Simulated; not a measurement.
# Cs2Ba2H: one candidate of a structure search, part 2 of 3

The task: take a trial cell of Cs2Ba2H to zero force and stress.

DFT PBE, scalar-relativistic, plane waves, PAW. The steps go on from the part before.

### 4 Full relaxation

The end of the coarse run is made exact in the group found at a tolerance of 0.06 Å and reduced to its primitive cell.

input.yaml

```yaml
crystal:
  lattice:
    - [6.7478027336, 0.0, 0.0]
    - [-3.3739013668, 5.843768587, 0.0]
    - [0.0, 0.0, 8.6999090264]
  atoms:
    - { symbol: Cs, position: [0.3333333333, 0.6666666667, 0.5] }
    - { symbol: Cs, position: [0.6666666667, 0.3333333333, 0.5] }
    - { symbol: Ba, position: [0.3333333333, 0.6666666667, 0.0] }
    - { symbol: Ba, position: [0.6666666667, 0.3333333333, 0.0] }
    - { symbol: H, position: [0.0, 0.0, 0.0] }
basis:
  ecutwfc: 420
kpoints:
  mp_grid: { grid: [6, 6, 6] }
hamiltonian:
  xc: pbe
scf:
  occupations: { method: gaussian, width: 0.1 }
output:
  forces: true
  stress: true
  eigenvalues: true
  write_density: true
  write_potential: true
  elf: true
  volumetric_format: npy
relax:
  adjacent_minimum: "off"
  f_tol: 0.01
  max_steps: 80
  cell: { stress_tol: 0.05 }
```

Started as:

```console
$ dft run input.yaml --threads 1 --pin off --max-ram 2048MiB --backend cpu --events-out ev --progress --plain --runs-dir out
```

Standard output:

```text
Warning: RAYON_NUM_THREADS=1 ignored (pool sized by the plan → 1); use --threads N
Engine: dft, aarch64-unknown-linux-gnu
Pseudopotentials: kind: paw
Pseudopotential: Cs, paw, valence charge 9, recommended cutoff 420 eV (normal), Cs.paw
Pseudopotential: Ba, paw, valence charge 10, recommended cutoff 420 eV (normal), Ba.paw
Pseudopotential: H, paw, valence charge 1, recommended cutoff 420 eV (normal), H.paw
Functional definition: PBE
  parameter kappa = 0.804
  parameter beta = 0.06672455060314922
  exchange = pbe_x(kappa = kappa, mu = beta*pi^2/3)
  correlation = pbe_c(beta = beta)
Crystal: 5 atoms, lattice volume = 343.060 Å³
Basis set: ecut = 420 eV, 6773 PW (Γ), exchange–correlation on 96×96×120 points (8 copies of the dense FFT grid, shifted against one another)
Bands: 25, of which v1, the nominal top of the filled ones, is band 20 counted from 1 (19 counted from 0)
Symmetry: 24 space group operations
Space group: P6/mmm (ITA 191), of the structure as read, at distance tolerance 7.0e-5 Å
k-points: 28 of 216
Non-local potential: Cs, projectors of the file, l = 0: 3, l = 1: 2, l = 2: 2, l = 3: 2
Non-local potential: Ba, projectors of the file, l = 0: 3, l = 1: 2, l = 2: 2, l = 3: 2
Non-local potential: H, projectors of the file, l = 0: 2, l = 1: 1
PAW form: soft (Blöchl's): semilocal exchange-correlation on the pseudo side does not see the compensation charge
PAW one-centre angular grid: Cs, 194 points (default); XC on 64 Gauss nodes
PAW one-centre angular grid: Ba, 194 points (default); XC on 64 Gauss nodes
PAW one-centre angular grid: H, 110 points (default); XC on 64 Gauss nodes
Initial density: superposition of atomic densities (neutral atoms: chi_scale 0, normalization atom), corrected by the library's trained network
Initial wavefunctions: pseudopotential atomic-orbital guess
Functional: x = pbe(κ = 0.804, μ = 0.2195149727645171), c = pbe(β = 0.06672455060314922)
SCF iter   1: F=—  HF=-23253.095280 eV  |F-HF|=—  |Δ(HF+E_count)|=         —  Δρ=2.11e-3  dr2=4.04e-2  ethr=1.77e-3  ⟨swp⟩=11.9  Hψ=4805  notcnv=0
preconditioner: auto → LDOS  [metal: Δε(μ)=0.036 eV  Ē_g=1.465 eV  σ=0.100 eV  W_gap=0.20  n_scr=40 (ndim 8)  ℏωp=5.3 eV  f_vac=0.053  D(μ)=8.12/eV (n_scr^D=52)  β→1.0]
SCF iter   2: F=—  HF=-23253.098960 eV  |F-HF|=—  |Δ(HF+E_count)|=   3.68e-3  Δρ=7.68e-4  dr2=5.10e-3  ethr=1.04e-4  ⟨swp⟩=2.6  Hψ=1296  notcnv=0
SCF iter   3: F=—  HF=-23253.100861 eV  |F-HF|=—  |Δ(HF+E_count)|=   1.90e-3  Δρ=2.88e-4  dr2=1.08e-3  ethr=1.31e-5  ⟨swp⟩=2.1  Hψ=870  notcnv=0
SCF iter   4: F=—  HF=-23253.101269 eV  |F-HF|=—  |Δ(HF+E_count)|=   4.07e-4  Δρ=5.91e-5  dr2=3.37e-5  ethr=2.78e-6  ⟨swp⟩=2.5  Hψ=1135  notcnv=0
SCF iter   5: F=—  HF=-23253.101219 eV  |F-HF|=—  |Δ(HF+E_count)|=   5.00e-5  Δρ=2.44e-5  dr2=4.30e-6  ethr=8.63e-8  ⟨swp⟩=2.4  Hψ=1253  notcnv=0
SCF iter   6: F=—  HF=-23253.101220 eV  |F-HF|=—  |Δ(HF+E_count)|=   1.47e-6  Δρ=9.08e-6  dr2=6.23e-7  ethr=1.10e-8  ⟨swp⟩=2.4  Hψ=1228  notcnv=0
SCF iter   7: F=-23253.101220 eV  HF=-23253.101220 eV  |F-HF|=2.43e-8  |Δ(HF+E_count)|=   2.31e-7  Δρ=1.96e-6  dr2=2.00e-8  ethr=2.56e-10  ⟨swp⟩=15.9  Hψ=6765  notcnv=0
SCF 1 converged in 7 iterations: F = -23253.101220 eV  dr2 = 2.00e-8
relax step   1: F+E_penalty+E_count = -23253.10122046 eV  Δ(F+E_penalty+E_count) = +0.000e0 eV  max|allowed force component| = 3.704e-17 eV/Å  Δτ_max = 0.0000 Å  P = +0.211 GPa  Ω = 343.060 Å³  (7 SCF iters, dr2 threshold 1.00e-7 eV, accepted)
Crystal: 5 atoms, lattice volume = 346.635 Å³
Basis set: ecut = 420 eV, 6845 PW (Γ), exchange–correlation on 96×96×120 points (8 copies of the dense FFT grid, shifted against one another)
Initial density: handed on by an earlier stage of this run
Initial wavefunctions: those handed on with the density
iter 1 solved again at ethr=1.63e-6 eV; its pass at ethr=3.10e-3 eV (dr2=6.37e-4 eV) is discarded
SCF iter   1: F=—  HF=-23253.105797 eV  |F-HF|=—  |Δ(HF+E_count)|=         —  Δρ=1.84e-4  dr2=5.91e-4  ethr=1.63e-6  ⟨swp⟩=3.0  Hψ=4297  notcnv=0
preconditioner: auto → LDOS  [metal: Δε(μ)=0.010 eV  Ē_g=1.466 eV  σ=0.100 eV  W_gap=0.05  n_scr=40 (ndim 8)  ℏωp=5.3 eV  f_vac=0.011  D(μ)=8.04/eV (n_scr^D=52)  β→1.0]
SCF iter   2: F=—  HF=-23253.105706 eV  |F-HF|=—  |Δ(HF+E_count)|=   9.10e-5  Δρ=7.94e-5  dr2=1.02e-4  ethr=1.52e-6  ⟨swp⟩=2.3  Hψ=957  notcnv=0
preconditioner: auto → Kerker (q_TF=auto, 1.896 Å⁻¹)  [metal: Δε(μ)=0.012 eV  Ē_g=1.464 eV  σ=0.100 eV  W_gap=0.07  n_scr=40 (ndim 8)  ℏωp=5.3 eV  f_vac=0.009  D(μ)=8.04/eV (n_scr^D=52)  β→0.5]
SCF iter   3: F=—  HF=-23253.105638 eV  |F-HF|=—  |Δ(HF+E_count)|=   6.90e-5  Δρ=3.41e-5  dr2=1.75e-5  ethr=2.61e-7  ⟨swp⟩=1.9  Hψ=884  notcnv=0
SCF iter   4: F=—  HF=-23253.105637 eV  |F-HF|=—  |Δ(HF+E_count)|=   4.86e-7  Δρ=1.07e-5  dr2=8.06e-7  ethr=4.50e-8  ⟨swp⟩=2.2  Hψ=922  notcnv=0
SCF iter   5: F=-23253.105637 eV  HF=-23253.105637 eV  |F-HF|=7.37e-9  |Δ(HF+E_count)|=   2.63e-7  Δρ=3.89e-6  dr2=9.05e-8  ethr=3.59e-10  ⟨swp⟩=13.8  Hψ=6288  notcnv=0
SCF 2 converged in 5 iterations: F = -23253.105637 eV  dr2 = 9.05e-8
relax step   2: F+E_penalty+E_count = -23253.10563731 eV  Δ(F+E_penalty+E_count) = -4.417e-3 eV  max|allowed force component| = 1.013e-16 eV/Å  Δτ_max = 0.0000 Å  P = +0.192 GPa  Ω = 346.635 Å³  energy of the carried Pulay correction = -1.150e-4 eV  (5 SCF iters, dr2 threshold 1.40e-7 eV, accepted)
Crystal: 5 atoms, lattice volume = 388.039 Å³
Basis set: ecut = 420 eV, 7657 PW (Γ), exchange–correlation on 96×96×120 points (8 copies of the dense FFT grid, shifted against one another)
iter 1 solved again at ethr=1.91e-4 eV; its pass at ethr=3.10e-3 eV (dr2=7.43e-2 eV) is discarded
SCF iter   1: F=—  HF=-23253.141598 eV  |F-HF|=—  |Δ(HF+E_count)|=         —  Δρ=1.80e-3  dr2=7.42e-2  ethr=1.91e-4  ⟨swp⟩=1.3  Hψ=5099  notcnv=0
preconditioner: auto → LDOS  [metal: Δε(μ)=0.005 eV  Ē_g=1.404 eV  σ=0.100 eV  W_gap=0.03  n_scr=40 (ndim 8)  ℏωp=5.0 eV  f_vac=0.030  D(μ)=7.95/eV (n_scr^D=52)  β→1.0]
SCF iter   2: F=—  HF=-23253.130924 eV  |F-HF|=—  |Δ(HF+E_count)|=   1.07e-2  Δρ=7.99e-4  dr2=1.33e-2  ethr=1.90e-4  ⟨swp⟩=1.9  Hψ=811  notcnv=0
SCF iter   3: F=—  HF=-23253.129818 eV  |F-HF|=—  |Δ(HF+E_count)|=   1.11e-3  Δρ=3.53e-4  dr2=1.88e-3  ethr=3.41e-5  ⟨swp⟩=2.1  Hψ=1097  notcnv=0
SCF iter   4: F=—  HF=-23253.129700 eV  |F-HF|=—  |Δ(HF+E_count)|=   1.18e-4  Δρ=7.88e-5  dr2=4.28e-5  ethr=4.81e-6  ⟨swp⟩=2.2  Hψ=940  notcnv=0
SCF iter   5: F=—  HF=-23253.129682 eV  |F-HF|=—  |Δ(HF+E_count)|=   1.80e-5  Δρ=1.94e-5  dr2=2.10e-6  ethr=1.10e-7  ⟨swp⟩=2.7  Hψ=1355  notcnv=0
SCF iter   6: F=—  HF=-23253.129684 eV  |F-HF|=—  |Δ(HF+E_count)|=   1.99e-6  Δρ=8.85e-6  dr2=5.19e-7  ethr=5.38e-9  ⟨swp⟩=2.1  Hψ=1292  notcnv=0
SCF iter   7: F=-23253.129684 eV  HF=-23253.129684 eV  |F-HF|=2.50e-8  |Δ(HF+E_count)|=   8.65e-8  Δρ=2.19e-6  dr2=4.33e-8  ethr=3.08e-10  ⟨swp⟩=16.1  Hψ=7963  notcnv=0
SCF 3 converged in 7 iterations: F = -23253.129684 eV  dr2 = 4.33e-8
relax step   3: F+E_penalty+E_count = -23253.12968362 eV  Δ(F+E_penalty+E_count) = -2.405e-2 eV  max|allowed force component| = 2.845e-17 eV/Å  Δτ_max = 0.0000 Å  P = +0.009 GPa  Ω = 388.039 Å³  energy of the carried Pulay correction = -1.366e-3 eV  (7 SCF iters, dr2 threshold 1.20e-7 eV, accepted)
Basis set: ecut = 420 eV, 7657 PW (Γ), exchange–correlation on 96×96×128 points (8 copies of the dense FFT grid, shifted against one another)
Initial wavefunctions: pseudopotential atomic-orbital guess (no wavefunctions were taken with the density)
iter 1 solved again at ethr=2.83e-6 eV; its pass at ethr=3.10e-3 eV (dr2=1.10e-3 eV) is discarded
SCF iter   1: F=—  HF=-23253.130659 eV  |F-HF|=—  |Δ(HF+E_count)|=         —  Δρ=9.03e-5  dr2=4.09e-6  ethr=2.83e-6  ⟨swp⟩=4.2  Hψ=6637  notcnv=0
eigensolver tolerance schedule: the retry pair's looser diagonalisation over-reported the residual by 269.04 of it (diagonalisation noise at 0.33 of the residual, at the tolerance the schedule requests for it); recorded, not acted on — ethr = c·dr2/N_el stays at c = 1.0e-1
preconditioner: auto → LDOS  [metal: Δε(μ)=0.020 eV  Ē_g=1.394 eV  σ=0.100 eV  W_gap=0.11  n_scr=40 (ndim 8)  ℏωp=5.0 eV  f_vac=0.022  D(μ)=7.94/eV (n_scr^D=52)  β→1.0]
SCF iter   2: F=—  HF=-23253.131441 eV  |F-HF|=—  |Δ(HF+E_count)|=   7.82e-4  Δρ=7.24e-6  dr2=3.34e-7  ethr=1.05e-8  ⟨swp⟩=2.9  Hψ=1272  notcnv=0
SCF iter   3: F=—  HF=-23253.131559 eV  |F-HF|=—  |Δ(HF+E_count)|=   1.18e-4  Δρ=1.54e-6  dr2=7.40e-9  ethr=8.56e-10  ⟨swp⟩=2.0  Hψ=829  notcnv=0
SCF iter   4: F=—  HF=-23253.131559 eV  |F-HF|=—  |Δ(HF+E_count)|=   6.65e-8  Δρ=2.87e-7  dr2=1.49e-9  ethr=1.90e-11  ⟨swp⟩=2.8  Hψ=1179  notcnv=0
SCF iter   5: F=—  HF=-23253.131559 eV  |F-HF|=—  |Δ(HF+E_count)|=  6.66e-10  Δρ=1.22e-7  dr2=1.76e-10  ethr=3.83e-12  ⟨swp⟩=2.0  Hψ=896  notcnv=0
SCF iter   6: F=-23253.131559 eV  HF=-23253.131559 eV  |F-HF|=7.28e-12  |Δ(HF+E_count)|=  1.09e-10  Δρ=3.40e-8  dr2=9.95e-12  ethr=1.00e-12  ⟨swp⟩=9.0  Hψ=4066  notcnv=0
SCF 4 converged in 6 iterations: F = -23253.131559 eV  dr2 = 9.95e-12
relax step   4: F+E_penalty+E_count = -23253.13155941 eV  Δ(F+E_penalty+E_count) = -1.876e-3 eV  max|allowed force component| = 2.833e-17 eV/Å  Δτ_max = 0.0000 Å  P = +0.013 GPa  Ω = 388.039 Å³  stress off target by 1.29e-2 GPa  SCF on the basis re-selected at this cell (its energy is not comparable with the rows above)  (6 SCF iters)
basis re-selected at this cell: Δ(F+E_penalty+E_count) = -1.876e-3 eV, ΔP = +0.004 GPa vs the last step (what re-selecting the basis moved, of the pressure what is left beyond the Pulay correction that the steps carried, after the strain that the cell walked since its last selection, with what the two solves' SCF thresholds leave and, on support functions, any second-order correction that the steps lacked; it is no measure of the basis error at this ecutwfc). The dense FFT grid was sized anew with the basis: this SCF ran on 48×48×64 points, the steps before it on 48×48×60, so part of this shift can come from that change (see relax.cell in the input reference). This SCF's stress stands 1.29e-2 GPa from its target on what of the cell is left free (relax.cell.stress_tol is 5.00e-2 GPa) and its largest allowed force component is 2.83e-17 eV/Å (relax.f_tol is 1.00e-2 eV/Å): within both
SCF converged after 6 iterations
Free energy (F): -23253.131559 eV
Harris-Foulkes:  -23253.131559 eV  (|F-HF|=7.28e-12)
Internal energy: -23253.091878 eV  (E = F + TS)
E sigma→0 (E₀):  -23253.111719 eV
Entropy (-TS):   -0.039681 eV (-7.936 meV/atom)
Fermi energy:    2.972031 eV
--- Per-component energies (eV) ---
  E_band       = -415.900715
  E_kinetic    = 624.149346
  E_local      = -1861.039902  (includes V_loc(G=0)·N_el)
  E_nonlocal   = 175.969306
  E_hartree    = 641.719918
  E_xc         = -685.456911
  E_vxc        = -524.766587  (∫ρ·V_xc dr)
  E_paw        = -20585.560993  (= ΣΔE_a)
  E_vpaw       = -113.651817  (= ΣTr[D̂ρ^β])
  E_aug_tail   = -0.000935  (compensation charges beyond the density's cutoff)
  E_ewald      = -1562.871707
  E_smearing   = -0.039681  (= −TS)
  E_closure    = -0.000000  (closes the sum)
  Σ components = -23253.131559   (vs F -23253.131559, Δ=0.00e0)
--- Forces (eV/Å), atoms counted from 1 ---
  atom   1  Cs    -0.00000000     0.00000000     0.00000000
  atom   2  Cs     0.00000000    -0.00000000    -0.00000000
  atom   3  Ba    -0.00000000     0.00000000     0.00000000
  atom   4  Ba    -0.00000000    -0.00000000    -0.00000000
  atom   5  H      0.00000000     0.00000000     0.00000000
  max |Σ_I F_I| component: 8.38e-18 eV/Å
--- Stress (GPa, compression-positive) ---
        0.012778      -0.000000       0.000000
       -0.000000       0.012778       0.000000
        0.000000       0.000000       0.012883
  P = ⅓ Tr σ = 0.0128 GPa (0.128 kbar)
--- Band table (eV; the first three rows and the last of 28) ---
  k-point 0: bands = ["-26.7862", "-26.7212", "-21.2265", "-21.1017", "-12.0942", "-12.0942", "-11.9475", "-11.8502", "-11.7246", "-11.7246", "-8.3454", "-8.3454", "-7.9897", "-7.8029", "-7.7491", "-7.7491", "0.5347", "1.9900", "3.2233", "3.2233", "3.2819", "3.5342", "3.8174", "3.8489", "3.9028"]
  k-point 1: bands = ["-26.7862", "-26.7212", "-21.2265", "-21.1017", "-12.0941", "-12.0941", "-11.9469", "-11.8497", "-11.7246", "-11.7246", "-8.3454", "-8.3454", "-7.9923", "-7.8048", "-7.7492", "-7.7492", "0.5712", "1.9760", "3.0877", "3.2745", "3.2745", "3.7561", "3.8340", "3.9131", "3.9131"]
  k-point 2: bands = ["-26.7862", "-26.7212", "-21.2265", "-21.1017", "-12.0941", "-12.0941", "-11.9456", "-11.8487", "-11.7246", "-11.7246", "-8.3455", "-8.3455", "-7.9975", "-7.8085", "-7.7492", "-7.7492", "0.6504", "1.9339", "2.9140", "3.4098", "3.4098", "3.8656", "3.9274", "3.9274", "3.9357"]
  k-point 27: bands = ["-26.7539", "-26.7539", "-21.1648", "-21.1648", "-12.1370", "-11.9124", "-11.9124", "-11.8969", "-11.8969", "-11.6774", "-8.4271", "-8.0550", "-8.0550", "-7.9063", "-7.9063", "-7.6524", "1.2811", "2.5967", "2.5967", "2.8827", "3.0233", "3.0233", "3.4147", "3.7216", "3.9616"]
--- Relaxed structure (3 steps of the walk, 3 accepted, 1 SCFs on fresh bases) ---
  F+E_penalty+E_count = -23253.13155941 eV   max|allowed force component| = 2.833e-17 eV/Å   (the final SCF, on the basis selected at the relaxed cell)
  cell:  # Å, volume = 388.0388 Å³
    - [7.00722252655829, 2.4752452391428823e-32, -1.0907026280332824e-17]
    - [-3.503611263279145, 6.068432717970058, 5.4535131401664135e-18]
    - [-1.4062375581186744e-17, 5.048147143975553e-33, 9.125416070598705]
  atoms:
    - { symbol: Cs, position: [0.33333333333333326, 0.6666666666666665, 0.5] }
    - { symbol: Cs, position: [0.6666666666666665, 0.33333333333333326, 0.5] }
    - { symbol: Ba, position: [0.33333333333333326, 0.6666666666666665, 2.8878262667898126e-34] }
    - { symbol: Ba, position: [0.6666666666666665, 0.33333333333333326, -1.925929944387236e-34] }
    - { symbol: H, position: [-1.0257154781028784e-33, -1.2963080818702776e-34, 0.0] }
```

Wall time 79 s (1 thread of Arm Neoverse V1, shared host); peak memory 0.66 GiB.

Step by step:

| step | energy from step 1 (eV/cell) | largest force component (eV/Å) | pressure (GPa) | volume (Å³) |
| --- | --- | --- | --- | --- |
| 1 | 0.0000 | 0.0000 | 0.21 | 343.06 |
| 2 | -0.0044 | 0.0000 | 0.19 | 346.64 |
| 3 | -0.0285 | 0.0000 | 0.01 | 388.04 |
| 4 | -0.0303 | 0.0000 | 0.01 | 388.04 |

Step 1 is the start. Step 4 repeats the geometry before it on a plane-wave basis chosen anew for that cell, so its energy need not be comparable with the rows above.

|  | before | after | change |
| --- | --- | --- | --- |
| a (Å) | 6.748 | 7.007 | +3.8 % |
| b (Å) | 6.748 | 7.007 | +3.8 % |
| c (Å) | 8.700 | 9.125 | +4.9 % |
| volume (Å³/atom) | 68.61 | 77.61 | +13.1 % |
| shortest distance (Å) | 3.896 | 4.046 | +3.8 % |
| space group (0.01 Å) | P6/mmm | P6/mmm | same |

The run keeps the 24 symmetry operations of the start, so it could not have lowered the symmetry.

Density in a lattice plane of the grid's cell (edges 7.01 and 7.01 Å, at 0.000 of the third edge), which holds Ba and H.

Values in e/Å³, 12 rows by 12 columns:
```
0.28 0.08 0.03 0.03 0.05 0.10 0.10 0.05 0.03 0.03 0.08 0.28
0.06 0.03 0.03 0.09 0.41 0.74 0.41 0.09 0.03 0.03 0.06 0.08
0.03 0.03 0.09 0.74 1.36 1.36 0.74 0.09 0.03 0.03 0.03 0.03
0.03 0.05 0.41 1.36 0.19 1.36 0.41 0.05 0.03 0.03 0.03 0.03
0.04 0.10 0.74 1.36 1.36 0.74 0.10 0.04 0.05 0.09 0.09 0.05
0.05 0.10 0.41 0.74 0.41 0.10 0.05 0.10 0.41 0.74 0.41 0.10
0.04 0.05 0.09 0.09 0.05 0.04 0.10 0.74 1.36 1.36 0.74 0.10
0.03 0.03 0.03 0.03 0.03 0.05 0.41 1.36 0.19 1.36 0.41 0.05
0.03 0.03 0.03 0.03 0.03 0.09 0.74 1.36 1.36 0.74 0.09 0.03
0.06 0.08 0.06 0.03 0.03 0.09 0.41 0.74 0.41 0.09 0.03 0.03
0.28 0.28 0.08 0.03 0.03 0.05 0.10 0.10 0.05 0.03 0.03 0.08
1.47 0.28 0.06 0.03 0.03 0.04 0.05 0.04 0.03 0.03 0.06 0.28
```
Columns run along the first of these edges and rows up along the second, over one cell in 12 and 12 even steps from the bottom left corner. Atoms in the plane (fractional): Ba at (0.33, 0.67), Ba at (0.67, 0.33), H at (1.00, 1.00).

ELF in the same plane.

Ten even steps from ' ' (0.02) to '@' (1.00):
```
@@@@@@@@++::..                    ..::**@@@@@@@@
@@@@@@**::      ..::::--::..      ..--##@@@@@@@@
@@##++::    ..::++**####**--..    ..--**@@@@@@@@
++--..    ..==##%%%%%%%%%%++..    ..::++##%%%%##
....    ..++%%%%**++**%%%%++..    ....::------::
..    ..++%%%%--    ++%%%%==      ..............
..    --##%%++    ::##%%**::    ..              
..  ..++%%%%++::--##%%**::          ......      
..  ..++%%%%%%%%%%%%**::      ..::--==++==::..  
..  ..==##%%%%%%##==..  ..  ..==##%%%%%%##==..  
..  ..::==++==--::..      ::**%%%%%%%%%%%%++..  
..      ......          ::**%%##--::++%%%%++..  
..              ..    ::**%%##::    ++%%##--    
................      ==%%%%++    --%%%%++..    
..::------::....    ..++%%%%**++**%%%%++..    ..
++##%%%%##++::..    ..++%%%%%%%%%%##==..    ..--
@@@@@@@@@@**--..    ..--**####**++::..    ::++##
@@@@@@@@@@##--..      ..::--::::..      ::**@@@@
@@@@@@@@@@**::..                    ..::++@@@@@@
@@@@@@@@%%==..........................==%%@@@@@@
```
Columns run along the first of these edges and rows up along the second, over one cell in 24 and 20 even steps from the bottom left corner. Atoms in the plane (fractional): Ba at (0.33, 0.67), Ba at (0.67, 0.33), H at (1.00, 1.00).

Both are smooth fields of the valence electrons: close to the nuclei they are not physical.

Maxima of ELF outside the ion cores: 1.00 at H; 0.65 between the atoms, 2.8 Å from Ba.

### 5 Variant: mp_grid.grid [5, 5, 5], occupations.method methfessel_paxton

input.yaml

```yaml
crystal:
  lattice:
    - [7.0072225266, 0.0, 0.0]
    - [-3.5036112633, 6.068432718, 0.0]
    - [0.0, 0.0, 9.1254160706]
  atoms:
    - { symbol: Cs, position: [0.3333333333, 0.6666666667, 0.5] }
    - { symbol: Cs, position: [0.6666666667, 0.3333333333, 0.5] }
    - { symbol: Ba, position: [0.3333333333, 0.6666666667, 0.0] }
    - { symbol: Ba, position: [0.6666666667, 0.3333333333, 0.0] }
    - { symbol: H, position: [0.0, 0.0, 0.0] }
basis:
  ecutwfc: 420
kpoints:
  mp_grid: { grid: [5, 5, 5] }
hamiltonian:
  xc: pbe
scf:
  occupations: { method: methfessel_paxton, width: 0.1 }
output:
  forces: true
  eigenvalues: true
  stress: true
```

Started as:

```console
$ dft run input.yaml --threads 1 --pin off --max-ram 2048MiB --backend cpu --events-out ev --progress --plain --runs-dir out
```

Standard output, shortened:

```text
Warning: RAYON_NUM_THREADS=1 ignored (pool sized by the plan → 1); use --threads N
[...]
[... 5 set-up lines as earlier in the session ...]
[...]
Crystal: 5 atoms, lattice volume = 388.039 Å³
[...]
  atom   2  Cs     0.00000000    -0.00000000     0.00000000
  atom   3  Ba    -0.00000000     0.00000000     0.00000000
  atom   4  Ba     0.00000000    -0.00000000     0.00000000
  atom   5  H      0.00000000     0.00000000     0.00000000
[...]
--- Stress (GPa, compression-positive) ---
        0.015913      -0.000000       0.000000
        0.000000       0.015913       0.000000
        0.000000       0.000000      -0.008816
  P = ⅓ Tr σ = 0.0077 GPa (0.077 kbar)
--- Band table (eV; the first three rows and the last of 15) ---
[... band rows left out ...]
[...]
```

Run time: 12 s. Hardware: 1 thread of Arm Neoverse V1, shared host; peak memory 0.55 GiB.

| run | ending | energy change | pressure (GPa) | gap (eV) | force (eV/Å) | cycles | time |
| --- | --- | --- | --- | --- | --- | --- | --- |
| step 4 | converged | 0 | 0.0 | 0.00 | 0.00 | - | 79 s |
| variant | converged | +1.4 meV/atom (σ→0) | 0.0 | 0.00 | 0.00 | 8 | 12 s |

Changing the k-point mesh and smearing moves the energy by +1.4 meV/atom (σ→0 values). More than one kind of setting changed, and this run alone doesn't tell their shares apart.

[end of part 2 of 3]
